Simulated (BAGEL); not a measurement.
# C4F6 (hexafluoro-2-butyne): a chain of runs

Wanted: the energy (HF/6-31G*), then a single-point energy (NEVPT2(2,2)/6-31G*) of C4F6 (hexafluoro-2-butyne). 

Program for the calculation: BAGEL 1.2.2.

### 1 The molecule

The species is C4F6 (10 atoms), meant as a singlet with charge 0. SMILES: `FC(F)(F)C#CC(F)(F)F`. The C7–F10 distance was set to 2.530 Å, away from the relaxed value. At this shape a bond of the SMILES string is far longer than usual.

Bond lengths: F1–C2 1.332 Å, C2–F3 1.332 Å, C2–F4 1.332 Å, C2–C5 1.467 Å, C5–C6 1.194 Å, C6–C7 1.467 Å, C7–F8 1.332 Å, C7–F9 1.332 Å. Some angles: F1–C2–F3 108.1°, F1–C2–F4 108.1°, F1–C2–C5 110.8°, F3–C2–F4 108.1°, F3–C2–C5 110.8°, F4–C2–C5 110.8°, C2–C5–C6 180.0°, C5–C6–C7 180.0°, C6–C7–F8 110.8°, C6–C7–F9 110.8°.

### 2 A single-point energy at HF/6-31G(d) (density fitting with svp-jkfit, spherical functions) (run 1)

Contents of hf.json:

```json
{ "bagel" : [

{
  "title" : "molecule",
  "basis" : "6-31gs.json",
  "df_basis" : "svp-jkfit",
  "angstrom" : "true",
  "geometry" : [
    { "atom" : "F", "xyz" : [      -1.309671,      -3.293593,      -0.629485 ] },
    { "atom" : "C", "xyz" : [      -1.522461,      -2.032863,      -1.001825 ] },
    { "atom" : "F", "xyz" : [      -2.828361,      -1.877783,      -1.211465 ] },
    { "atom" : "F", "xyz" : [      -0.890731,      -1.829813,      -2.156405 ] },
    { "atom" : "C", "xyz" : [      -1.045301,      -1.099173,       0.024065 ] },
    { "atom" : "C", "xyz" : [      -0.657041,      -0.338633,       0.859185 ] },
    { "atom" : "C", "xyz" : [      -0.180971,       0.595997,       1.884725 ] },
    { "atom" : "F", "xyz" : [       0.329829,      -0.062003,       2.923705 ] },
    { "atom" : "F", "xyz" : [      -1.178091,       1.359507,       2.327705 ] },
    { "atom" : "F", "xyz" : [       1.617140,       2.112640,       0.952790 ] }
  ]
},

{ "title" : "hf" },

{ "title" : "print", "file" : "orbitals.molden", "orbitals" : "true" }

]}
```

The basis set 6-31G* is read from a file made from the Basis Set Exchange's data (not shown).

Command:

```console
$ BAGEL_NUM_THREADS=1 BAGEL hf.json > hf.out
```

Log:

```text
* using 1 threads per process

  ===============================================================
  ===============================================================

  *** Geometry ***

  { "atom" : "F", "xyz" : [     -2.474920,     -6.223989,     -1.189554 ] },
  { "atom" : "C", "xyz" : [     -2.877034,     -3.841554,     -1.893175 ] },
  { "atom" : "F", "xyz" : [     -5.344828,     -3.548496,     -2.289337 ] },
  { "atom" : "F", "xyz" : [     -1.683238,     -3.457845,     -4.075015 ] },
  { "atom" : "C", "xyz" : [     -1.975333,     -2.077136,      0.045476 ] },
  { "atom" : "C", "xyz" : [     -1.241628,     -0.639924,      1.623624 ] },
  { "atom" : "C", "xyz" : [     -0.341986,      1.126271,      3.561614 ] },
  { "atom" : "F", "xyz" : [      0.623286,     -0.117169,      5.525002 ] },
  { "atom" : "F", "xyz" : [     -2.226269,      2.569096,      4.398725 ] },
  { "atom" : "F", "xyz" : [      3.055952,      3.992311,      1.800512 ] },

  Number of auxiliary basis functions:      762

  Since a DF basis is specified, we compute 2- and 3-index integrals:
    o Being stored without compression. Storage requirement is 0.119 GB

  Number of basis functions:      140
  Number of electrons      :       78

    * METHOD: MOLECULE                             0.73

  *** RHF ***

  === Nuclear Repulsion ===
   509.5399604979

      * DIIS with orbital gradients will be used.

  === RHF iteration (6-31gs.json) ===
      0       -747.09207363          0.02201923           0.40
      1       -746.67351848          0.02506905           0.37
      2       -747.69207366          0.00697335           0.40
      3       -747.78053693          0.00149705           0.41
      4       -747.78510583          0.00048053           0.39
      5       -747.78562343          0.00025876           0.38
      6       -747.78578747          0.00013147           0.38
      7       -747.78585627          0.00004893           0.37
      8       -747.78587587          0.00003183           0.41
      9       -747.78588600          0.00002235           0.40
     10       -747.78589316          0.00001421           0.40
     11       -747.78589610          0.00000798           0.40
     12       -747.78589649          0.00000502           0.38
     13       -747.78589670          0.00000246           0.40
     14       -747.78589672          0.00000093           0.38
     15       -747.78589672          0.00000058           0.41
     16       -747.78589672          0.00000035           0.38
     17       -747.78589672          0.00000018           0.40
     18       -747.78589672          0.00000013           0.39
     19       -747.78589672          0.00000009           0.36
     20       -747.78589672          0.00000006           0.38
     21       -747.78589672          0.00000003           0.36
     22       -747.78589672          0.00000002           0.40
     23       -747.78589672          0.00000001           0.39
    * SCF iteration converged.

    * Permanent dipole moment:
           (    1.556917,     1.474119,    -0.423586) a.u.

    * METHOD: HF                                   9.93

    * METHOD: PRINT                                0.03

  ===============================================================
```

Run time: 11 s. Hardware: 1 thread of Arm Neoverse V2, shared host; peak memory 0.36 GiB.

### 3 The energy at NEVPT2(2,2)/6-31G(d) (density fitting with svp-jkfit, spherical functions) (run 2)

Contents of input.json:

```json
{ "bagel": [

{
  "title": "molecule",
  "basis": "6-31gs.json",
  "df_basis": "svp-jkfit",
  "angstrom": "true",
  "geometry": [
    { "atom": "F", "xyz": [   -1.309671,   -3.293593,   -0.629485 ] },
    { "atom": "C", "xyz": [   -1.522461,   -2.032863,   -1.001825 ] },
    { "atom": "F", "xyz": [   -2.828361,   -1.877783,   -1.211465 ] },
    { "atom": "F", "xyz": [   -0.890731,   -1.829813,   -2.156405 ] },
    { "atom": "C", "xyz": [   -1.045301,   -1.099173,    0.024065 ] },
    { "atom": "C", "xyz": [   -0.657041,   -0.338633,    0.859185 ] },
    { "atom": "C", "xyz": [   -0.180971,    0.595997,    1.884725 ] },
    { "atom": "F", "xyz": [    0.329829,   -0.062003,    2.923705 ] },
    { "atom": "F", "xyz": [   -1.178091,    1.359507,    2.327705 ] },
    { "atom": "F", "xyz": [    1.617140,    2.112640,    0.952790 ] }
  ]
},
{
  "title": "hf"
},
{
  "title": "nevpt2",
  "nstate": 1,
  "nact": 2,
  "nclosed": 38,
  "active": [39, 40],
  "maxiter": 200,
  "natocc": "true",
  "ncore": 10
},
{
  "title": "print",
  "file": "orbitals.molden",
  "orbitals": "true"
}

]}
```

The basis set 6-31G* is read from a file made from the Basis Set Exchange's data (not shown).

Command:

```console
$ BAGEL_NUM_THREADS=1 BAGEL input.json > input.out
```

Log:

```text
* using 1 threads per process

  ===============================================================
  ===============================================================

  *** Geometry ***

  { "atom" : "F", "xyz" : [     -2.474920,     -6.223989,     -1.189554 ] },
  { "atom" : "C", "xyz" : [     -2.877034,     -3.841554,     -1.893175 ] },
  { "atom" : "F", "xyz" : [     -5.344828,     -3.548496,     -2.289337 ] },
[... 6 lines of this table left out ...]
  { "atom" : "F", "xyz" : [      3.055952,      3.992311,      1.800512 ] },

  Number of auxiliary basis functions:      762

  Since a DF basis is specified, we compute 2- and 3-index integrals:
    o Being stored without compression. Storage requirement is 0.119 GB

  Number of basis functions:      140
  Number of electrons      :       78

    * METHOD: MOLECULE                             0.73

  *** RHF ***

[... 11 lines left out ...]
    * SCF iteration converged.
[... 1 line left out ...]
    * Permanent dipole moment:
[... 22 lines left out ...]
      0  0      -747.84291424     9.33e-03      0.08

      1  0      -747.89597872     2.30e-03      2.46
[... 23 lines of this table left out ...]
     13  0      -747.90496626     4.18e-09      1.61

    * Second-order optimization converged. *

     guess   0:   closed 1.                   open ..

  === FCI iteration ===

      0  0      -747.74114635     1.39e-01      0.00
      1  0      -747.86758532     5.90e-02      0.00
      2  0 *    -747.90496626     4.76e-16      0.00

     * ci vector, state   0, <S^2> = 0.0000
       2.     0.8497274114
       .2    -0.5272222741

  === DF-NEVPT2 calculation ===

    * 3-index integral transformation done
    * assembly done

      NEVPT2 correlation energy:   -1.4443006864      1.22

          (+0)     -1.3271766117
          (+0)'    -0.0192826252
          (+1)     -0.0354752608
          (+1)'    -0.0000000000
          (+2)     -0.0004448551
          (-1)     -0.0612192834
          (-1)'     0.0000000000
          (-2)     -0.0007020501

      NEVPT2 total energy:       -749.3492669467

    * METHOD: NEVPT2                              32.35

    * METHOD: PRINT                                0.03

  ===============================================================
```

Wall time 44 s (1 thread of Arm Neoverse V2, shared host); peak memory 0.38 GiB.

### 4 Results

| quantity | value |
| --- | --- |
| run 1, HF/6-31G*: total energy | -747.78590 Eh |
| run 1, HF/6-31G*: dipole moment | 5.56 D |
| run 1, HF/6-31G*: HOMO energy | -11.47 eV |
| run 1, HF/6-31G*: LUMO energy | -2.15 eV |
| run 1, HF/6-31G*: HOMO–LUMO gap | 9.32 eV |
| run 2, NEVPT2(2,2)/6-31G*: total energy | -749.34927 Eh |

One bond (run 1, HF/6-31G*) is far stretched, which a spin-restricted single reference describes badly; a broken-symmetry solution may lie lower.
